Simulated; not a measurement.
# C2H4ClNSi: ladder of methods at one geometry

How do the methods compare on C2H4ClNSi, in result and in cost? The task is a ladder of methods at one geometry, for C2H4ClNSi. SMILES: N#C[SiH2]CCl.

Computed with an electronic-structure code, driven from Python. The levels of theory stand in the script.

### Step 1. The structure

Bond lengths: N1–C2 1.162 Å, C2–Si3 1.875 Å, Si3–C4 1.844 Å, C4–Cl5 1.778 Å, Si3–H6 1.491 Å, Si3–H7 1.491 Å, C4–H8 1.094 Å, C4–H9 1.094 Å. Angles: N1–C2–Si3 179.0°, C2–Si3–C4 112.1°, C2–Si3–H6 111.2°, C2–Si3–H7 109.4°, C4–Si3–H6 110.6°, C4–Si3–H7 108.1°, H6–Si3–H7 105.0°, Si3–C4–Cl5 110.1°, Si3–C4–H8 111.5°, Si3–C4–H9 112.1°, Cl5–C4–H8 107.2°, Cl5–C4–H9 107.7°, H8–C4–H9 108.0°.

The script holds or builds the structure itself.

### Step 2. The script

Contents of methods_c2h4clnsi.py:

```python
"""C2H4ClNSi at several levels of theory."""

from pathlib import Path
import warnings

import dft as az
import numpy as np

warnings.simplefilter("ignore", az.DeckWarning)

geometry_ang = [
    ("N", [2.8259, -1.1305, 0.089]),
    ("C", [1.8836, -0.452, 0.1213]),
    ("Si", [0.3653, 0.6486, 0.14]),
    ("C", [-1.1676, -0.2757, -0.3017]),
    ("Cl", [-1.5822, -1.4256, 0.9895]),
    ("H", [0.2062, 1.3271, 1.4581]),
    ("H", [0.5413, 1.7538, -0.8451]),
    ("H", [-2.0206, 0.398, -0.422]),
    ("H", [-1.0518, -0.8438, -1.229]),
]
molecule = az.Crystal.molecule()
for symbol, xyz in geometry_ang:
    molecule = molecule.atom(symbol, xyz)

calc = molecule.calculation().basis(gaussian="cc-pVDZ")

print("functional    E (Ha)        dipole (D)   HOMO (eV)  LUMO (eV)")
for name in ["pbe0", "b3lyp", "blyp", "hse06", "lc_wpbe", "r2scan0"]:
    summary = calc.functional(name).forces().orbitals().run(threads=1, pin="off", runs_dir="runs").report
    lines = Path(summary["orbitals_path"]).read_text().splitlines()
    field_of = lambda key: [line.split("=")[1].strip() for line in lines if line.startswith(key)]
    orbitals = [(27.211386 * float(e), s, float(n)) for e, s, n in zip(field_of("Ene="), field_of("Spin="), field_of("Occup="))]
    homo = max(e for e, _, n in orbitals if n > 0.5)
    lumo = min(e for e, _, n in orbitals if n < 0.5)
    dipole = 4.803205 * np.linalg.norm(summary["charge_distribution"]["dipole_moment_e_ang"])
    print(f"{name:10s} {summary['free_energy_ev'] / 27.211386246:14.6f} {dipole:9.3f} {homo:11.3f} {lumo:10.3f}")
```

### Step 3. What the engine is handed

The engine receives this input (first run):

```yaml
crystal:
  periodic: [false, false, false]
  atoms:
    - { symbol: "N", position_ang: [2.8259, -1.1305, 0.089] }
    - { symbol: C, position_ang: [1.8836, -0.452, 0.1213] }
    - { symbol: Si, position_ang: [0.3653, 0.6486, 0.14] }
    - { symbol: C, position_ang: [-1.1676, -0.2757, -0.3017] }
    - { symbol: Cl, position_ang: [-1.5822, -1.4256, 0.9895] }
    - { symbol: H, position_ang: [0.2062, 1.3271, 1.4581] }
    - { symbol: H, position_ang: [0.5413, 1.7538, -0.8451] }
    - { symbol: H, position_ang: [-2.0206, 0.398, -0.422] }
    - { symbol: H, position_ang: [-1.0518, -0.8438, -1.229] }
basis:
  gaussian:
    orbitals: cc-pVDZ
hamiltonian:
  xc: pbe0
output:
  orbitals: {}
  forces: true
```

### Step 4. Launch

Launch:

```bash
> python methods_c2h4clnsi.py
```

Output:

```text
functional    E (Ha)        dipole (D)   HOMO (eV)  LUMO (eV)
pbe0          -882.622443     3.802      -8.564     -0.670
b3lyp         -883.088528     3.740      -8.262     -0.841
blyp          -882.991606     3.608      -6.958     -1.403
hse06         -882.601230     3.802      -8.161     -1.053
lc_wpbe       -882.738018     3.840     -11.354      1.674
r2scan0       -882.896030     3.888      -8.795     -0.593
```

Wall time 34 s (1 thread of Arm Neoverse V1, shared host); peak memory 0.29 GiB.

### Step 5. What changed from run to run

The engine's inputs for some of the other runs:

Run 3, against run 1:

```diff
@@ -17 +17 @@
-  xc: pbe0
+  xc: blyp
```

Run 5, against run 1:

```diff
@@ -17 +17 @@
-  xc: pbe0
+  xc: lc_wpbe
```

Run 6, against run 1:

```diff
@@ -17 +17 @@
-  xc: pbe0
+  xc: r2scan0
```

### Step 6. Run by run

The 6 runs, in the order started:

```csv
run,functional,energy (eV),SCF cycles,CPU time (s)
1,pbe0,-24017.3802,17,5
2,b3lyp,-24030.0630,18,5
3,blyp,-24027.4256,18,3.7
4,hse06,-24016.8030,17,5.8
5,lc_wpbe,-24020.5252,16,4.5
6,r2scan0,-24024.8249,17,9.6
```

Totals hang on method, basis and potentials, so only like runs compare.

The fields below are those of run 1.

### Step 7. Pictures from the orbitals

Orbitals, density, ELF and potential are computed afterwards from the orbital file.

Frontier orbitals at PBE0/cc-pVDZ, with the share of their density that lies nearest to each atom:

```csv
orbital,energy (eV),lies on
HOMO-1,-8.91,Cl5 84 %
HOMO,-8.56,Cl5 68 %; C4 11 %; Si3 6 %
LUMO,-0.67,C2 26 %; N1 25 %; Si3 13 %
```

ELF in a plane through or near 5 of the atoms.

Values, 10 rows by 14 columns:
```
0.00 0.00 0.00 0.00 0.00 0.00 0.00 0.00 0.00 0.00 0.00 0.00 0.00 0.00
0.00 0.00 0.00 0.00 0.00 0.00 0.00 0.00 0.02 0.02 0.00 0.00 0.00 0.00
0.00 0.00 0.52 0.70 0.35 0.12 0.00 0.04 0.34 0.44 0.23 0.01 0.00 0.00
0.00 0.16 0.93 0.91 0.70 0.55 0.03 0.03 0.22 0.31 0.21 0.03 0.00 0.00
0.00 0.10 0.79 0.64 0.58 0.52 0.34 0.42 0.46 0.49 0.05 0.00 0.00 0.00
0.00 0.00 0.17 0.44 0.69 0.91 0.27 0.27 0.71 0.98 0.98 0.26 0.00 0.00
0.00 0.00 0.00 0.06 0.11 0.27 0.23 0.24 0.20 0.81 0.96 0.12 0.00 0.00
0.00 0.00 0.00 0.00 0.02 0.53 0.94 0.77 0.03 0.01 0.01 0.00 0.00 0.00
0.00 0.00 0.00 0.00 0.00 0.09 0.36 0.19 0.01 0.00 0.00 0.00 0.00 0.00
0.00 0.00 0.00 0.00 0.00 0.00 0.00 0.00 0.00 0.00 0.00 0.00 0.00 0.00
```
The map spans 10.8 Å across and 8.7 Å up, centred on the molecule. Atoms in the plane (x, y in Å): N1 (-2.8, 1.1), C2 (-1.9, 0.5), Si3 (-0.4, -0.6), C4 (1.2, 0.3), H8 (2.0, -0.4).

On the surface of density 0.002 e/bohr³ the electrostatic potential runs from -1.48 V near N1 to 1.68 V near H8.

### Step 8. Results

| quantity | value |
| --- | --- |
| runs compared | 6 |
| HOMO-LUMO gap of the mean field (PBE0/cc-pVDZ) | 7.89 eV |

In words: All 6 runs converged (16 to 18 cycles). Caveats:
- The geometry is a force-field or estimated start, not a minimum of this method, and the basis set is short of its limit. A lower total doesn't mark the better method: functionals have no common bound, and MP2 and coupled cluster aren't variational.
- b3lyp holds the VWN-RPA fit, as in Gaussian; the form of ORCA and Turbomole is b3lyp5.
- Levels such as HOMO and LUMO are orbital energies: with these approximate functionals they aren't the ionisation energy and electron affinity, and their gap isn't the fundamental gap.
- For Al to Cl the sets with a tight d function, cc-pV(X+d)Z, are usual.
- hse06 follows the composition of plane-wave codes, whose totals differ by tens of mHa, up to about 0.1 Ha, from the form usual in Gaussian-basis programs (wpbeh).
